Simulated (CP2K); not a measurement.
# GFN2-xTB run of CH6OSiZn (SMILES [CH3][Zn][SiH2]O), part 2 of 2

CP2K 2026.2. Earlier steps stand in the parts before.

**3. The doublet cation at the same level**

Contents of qs.inp:

```
&FORCE_EVAL
    METHOD QUICKSTEP
    &DFT
        CHARGE 1
        MULTIPLICITY 2
        SPIN_POLARIZED T
        &QS
            METHOD XTB
            EPS_DEFAULT 1.0E-10
            &XTB
                GFN_TYPE TBLITE
                &TBLITE
                    METHOD GFN2
                &END TBLITE
                CHECK_ATOMIC_CHARGES F
            &END XTB
        &END QS
        &POISSON
            PERIODIC NONE
            POISSON_SOLVER ANALYTIC
        &END POISSON
        &SCF
            SCF_GUESS ATOMIC
            EPS_SCF 1.0E-06
            MAX_SCF 150
            ADDED_MOS 2
            &DIAGONALIZATION
                ALGORITHM STANDARD
            &END DIAGONALIZATION
            &MIXING
                METHOD DIRECT_P_MIXING
                ALPHA 0.4
            &END MIXING
            &SMEAR ON
                METHOD FERMI_DIRAC
                ELECTRONIC_TEMPERATURE [K] 300
            &END SMEAR
        &END SCF
        &PRINT
            &MOMENTS
                PERIODIC F
                REFERENCE COM
                MAX_MOMENT 1
            &END MOMENTS
            &MO ON
                ENERGIES T
                OCCUPATION_NUMBERS T
                NDIGITS 6
                &EACH
                    QS_SCF 0
                &END EACH
                ADD_LAST NUMERIC
            &END MO
            &HIRSHFELD OFF
            &END HIRSHFELD
        &END PRINT
    &END DFT
    &SUBSYS
        &CELL
            ABC 11.7 12.7 11.3
            PERIODIC NONE
        &END CELL
        &COORD
            SCALED T
            C    0.43782479   0.62151181   0.43835841
            Zn   0.37599573   0.49930709   0.44476549
            Si   0.50249145   0.41783465   0.52720796
            O    0.63816667   0.40796850   0.45228761
            H    0.48179915   0.63861417   0.35254425
            H    0.45808974   0.68640157   0.50380088
            H    0.34288462   0.63047244   0.41996018
            H    0.45987607   0.31359843   0.54619027
            H    0.52631197   0.46927559   0.64745575
            H    0.65711538   0.48090551   0.44250885
        &END COORD
    &END SUBSYS
&END FORCE_EVAL

&GLOBAL
    PROJECT_NAME qs
    RUN_TYPE ENERGY
    PRINT_LEVEL MEDIUM
&END GLOBAL
```

Run with:

```bash
$ OMP_NUM_THREADS=1 cp2k.psmp qs.inp > qs.out
```

Log:

```text
CP2K| version string:                                       CP2K version 2026.2
 CP2K| Input file name                                                    qs.inp

 GLOBAL| Basis set file name                                           BASIS_SET
 GLOBAL| Potential file name                                           POTENTIAL
 GLOBAL| Coordinate file name                                      __STD_INPUT__
 GLOBAL| Method name                                                        CP2K
 GLOBAL| Project name                                                         qs
 GLOBAL| Run type                                                         ENERGY
 GLOBAL| FFT library                                                       FFTW3
 GLOBAL| Diagonalization library                                       ScaLAPACK
 GLOBAL| Global print level                                               MEDIUM
 GLOBAL| Total number of message passing processes                             1
 GLOBAL| Number of threads for this process                                    1
 GLOBAL| CPU model name                                                  UNKNOWN

 CELL| Volume [angstrom^3]:                                          1679.067000
 CELL| Vector a [angstrom]:      11.700     0.000     0.000   |a| =    11.700000
 CELL| Vector b [angstrom]:       0.000    12.700     0.000   |b| =    12.700000
 CELL| Vector c [angstrom]:       0.000     0.000    11.300   |c| =    11.300000
 CELL| Angle (b,c), alpha [degree]:                                    90.000000
 CELL| Angle (a,c), beta  [degree]:                                    90.000000
 CELL| Angle (a,b), gamma [degree]:                                    90.000000
 CELL| Numerically orthorhombic:                                             YES
 CELL| Periodicity                                                          NONE

 GENERATE|  Preliminary Number of Bonds generated:                             0
 GENERATE|  Achieved consistency in connectivity generation.

                  #####   #####        #     #   #     #       #
                 #     # #     #      #    ##### #     #   # #####  ####
                 #     # #           #       #   ###   #       #   #    #
                 #     #  #####     #        #   #  #  #   #   #   ######
                 #   # #       #   #         #   #   # #   #   #   #
                 #    #  #     #  #          #   #  #  # # #   #    #   #
                  #### #  #####  #           #   ###   ##  #   #     ###

                                   GFN2-xTB
                                 Version 0.0

 xTB| Parameter file                                             xTB1_parameters
 xTB| Basis expansion STO-NG                                                   6
 xTB| Basis expansion STO-NG for Hydrogen                                      4
 xTB| Repulsive pair potential accuracy                               0.1000E-09
 xTB| Repulsive enhancement factor                                      0.000000
 xTB| Halogen interaction potential                                            T
 xTB| Halogen interaction potential cutoff radius                         20.000
 xTB| Nonbonded interactions                                                   F
 xTB| vdW potential type:                                              DFTD3(BJ)
 xTB| D3 Dispersion: Parameter                                         dftd3.dat
 xTB| Huckel constants ks kp kd                        1.850     2.250     2.000
 xTB| Huckel constants ksp k2sh                                  2.080     2.850
 xTB| Mataga-Nishimoto exponent                                            2.000
 xTB| Repulsion potential exponent                                         1.500
 xTB| Coordination number scaling kcn(s) kcn(p) kc     0.006    -0.003    -0.005
 xTB| Electronegativity scaling                                           -0.007
 xTB| Halogen potential scaling kxr kx2                          1.300     0.440
 xTB| SCC mixer:                                                       AUTO
 xTB| tblite accuracy:                                                 1.000E+00
 xTB| tblite SCC mixer damping:                                            0.400
 xTB| tblite SCC mixer iterations:                                           250
 xTB| tblite SCC mixer memory:                                               250
 xTB| tblite SCC mixer solver:                                         GVD
 xTB| tblite SCC mixer omega0:                                         1.000E-02
 xTB| tblite SCC mixer min weight:                                     1.000E+00
 xTB| tblite SCC mixer max weight:                                     1.000E+05
 xTB| tblite SCC mixer weight factor:                                  1.000E-02

 ATOMIC KIND INFORMATION

  1. Atomic kind: C                                     Number of atoms:       1

     Orbital Basis Set                                                 C _STO-4G

       Number of orbital shell sets:                                           2
       Number of orbital shells:                                               2
       Number of primitive Cartesian functions:                                8
       Number of Cartesian basis functions:                                    4
       Number of spherical basis functions:                                    4
       Norm type:                                                              3

     AE Potential information for                                         Carbon
       Gaussian exponent of the core charge distribution:               3.373250
       Electronic configuration (s p d ...):                       2   2   0   0

[... 139 lines left out ...]
  Step     Update method      Time    Convergence         Total energy    Change
[... 28 lines left out ...]
  *** SCF run converged in    26 steps ***

  Core Hamiltonian energy:                                    -11.27135083015621
  Repulsive potential energy:                                   0.13485453726354
  Electrostatic energy:                                         0.16890106113710
  Self-consistent dispersion energy:                           -0.00442872970899
  Non-self consistent dispersion energy:                        0.00000491423119
  Correction for halogen bonding:                               0.00000000000000
  Electronic entropic energy:                                  -0.00000052784115
  Fermi energy:                                                -0.54087925168975

  Total energy:                                               -10.97885603245957
  Total energy (extrapolated to T->0):                        -10.97885576853900

 MULLIKEN POPULATION ANALYSIS

 # Atom  Element  Kind  Atomic population (alpha,beta)   Net charge  Spin moment
      1   C          1           2.473946     1.746360    -0.220306     0.727586
      2   Zn         2           0.936055     0.803849     0.260096     0.132206
      3   Si         3           1.830517     1.638098     0.531385     0.192420
[... 6 lines of this table left out ...]
     10   H          5           0.328512     0.328475     0.343013     0.000037
 # Total charge and spin        10.999976    10.000024     1.000000

 TB_DIPOLE| Dipole type                                             non-periodic
 TB_DIPOLE| Ref. Point [Bohr]       9.90225648      11.59608622       9.93362953
 TB_DIPOLE| Moment [a.u.]          -0.02137636       0.73916710       0.54332351
 TB_DIPOLE| Moment [Debye]         -0.05433328       1.87877520       1.38099049
 TB_DIPOLE| Derivative [a.u.]       0.00000000       0.00000000       0.00000000

 MO| ALPHA EIGENVALUES AND OCCUPATION NUMBERS
 MO|
 MO|  Index      Eigenvalue [a.u.]        Eigenvalue [eV]             Occupation
 MO|      1              -0.964264             -26.238945               1.000000
 MO|      2              -0.832611             -22.656497               1.000000
 MO|      3              -0.807620             -21.976452               1.000000
[... 23 lines of this table left out ...]
 MO|     27               1.176372              32.010715               0.000000
 MO| Sum:                                                              10.999976
 MO| E(Fermi):           -0.540879 a.u.        -14.718073 eV

 MO| BETA EIGENVALUES AND OCCUPATION NUMBERS
 MO|
 MO|  Index      Eigenvalue [a.u.]        Eigenvalue [eV]             Occupation
 MO|      1              -0.960205             -26.128496               1.000000
 MO|      2              -0.830624             -22.602425               1.000000
 MO|      3              -0.792171             -21.556069               1.000000
[... 8 lines of this table left out ...]
 MO|     12              -0.427219             -11.625207               0.000000
 MO| Sum:                                                              10.000024
 MO| E(Fermi):           -0.540879 a.u.        -14.718073 eV

 ENERGY| Total FORCE_EVAL ( QS ) energy [hartree]            -10.978856032459573

 MEMORY| Estimated peak process memory [MiB]                                 140

 -------------------------------------------------------------------------------
 ----                             MULTIGRID INFO                            ----
 -------------------------------------------------------------------------------
 total grid count     :          1482              cutoff [a.u.]            1.00

 -------------------------------------------------------------------------------
 -                                                                             -
 -                                T I M I N G                                  -
 -                                                                             -
 -------------------------------------------------------------------------------
 SUBROUTINE                       CALLS  ASD         SELF TIME        TOTAL TIME
                                MAXIMUM       AVERAGE  MAXIMUM  AVERAGE  MAXIMUM
 CP2K                                 1  1.0    0.004    0.004    0.150    0.150
 qs_energies                          1  2.0    0.000    0.000    0.137    0.137
 scf_env_do_scf                       1  3.0    0.000    0.000    0.131    0.131
 scf_env_do_scf_inner_loop           26  4.0    0.015    0.015    0.131    0.131
 qs_scf_new_mos                      26  5.0    0.001    0.001    0.086    0.086
 calculate_dm_sparse                 54  6.0    0.000    0.000    0.048    0.048
 cp_dbcsr_plus_fm_fm_t               54  7.0    0.001    0.001    0.048    0.048
 dbcsr_multiply_generic              54  8.0    0.002    0.002    0.036    0.036
 qs_ks_update_qs_env                 26  5.0    0.000    0.000    0.022    0.022
 rebuild_ks_matrix                   26  6.0    0.000    0.000    0.021    0.021
 build_tblite_ks_matrix              26  7.0    0.019    0.019    0.021    0.021
 copy_dbcsr_to_fm                   104  6.5    0.001    0.001    0.019    0.019
 make_m2s                           108  9.0    0.001    0.001    0.017    0.017
 dbcsr_complete_redistribute        211  8.2    0.009    0.009    0.016    0.016
 qs_diis_b_step                      25  6.0    0.001    0.001    0.015    0.015
 -------------------------------------------------------------------------------

 -------------------------------------------------------------------------------
```

Run time: 0.6 s. Hardware: 1 thread of Arm Neoverse N1, shared host; peak memory 0.14 GiB.

**4. Summary of results**

What follows sums up all 2 parts.

Level: GFN2-xTB.

| quantity | value |
| --- | --- |
| singlet CH6OSiZn: total energy | -11.39227 Eh |
| singlet CH6OSiZn: dipole moment (from atomic charges alone) | 2.04 D |
| singlet CH6OSiZn: HOMO energy | -8.01 eV |
| singlet CH6OSiZn: LUMO energy | -5.79 eV |
| singlet CH6OSiZn: HOMO–LUMO gap | 2.22 eV |
| doublet cation: total energy | -10.97886 Eh |
| doublet cation: HOMO energy (highest over α and β) | -14.99 eV |
| doublet cation: LUMO energy (lowest over α and β) | -14.44 eV |
| vertical ionisation energy (to the doublet cation) | 11.250 eV |

Removing an electron at fixed nuclei costs 11.25 eV (259 kcal/mol). No empirical shift is applied, and without it xTB methods put this difference several eV too high. The dipole (singlet CH6OSiZn) comes from point charges on the atoms alone, without atomic dipoles, so it is partial.
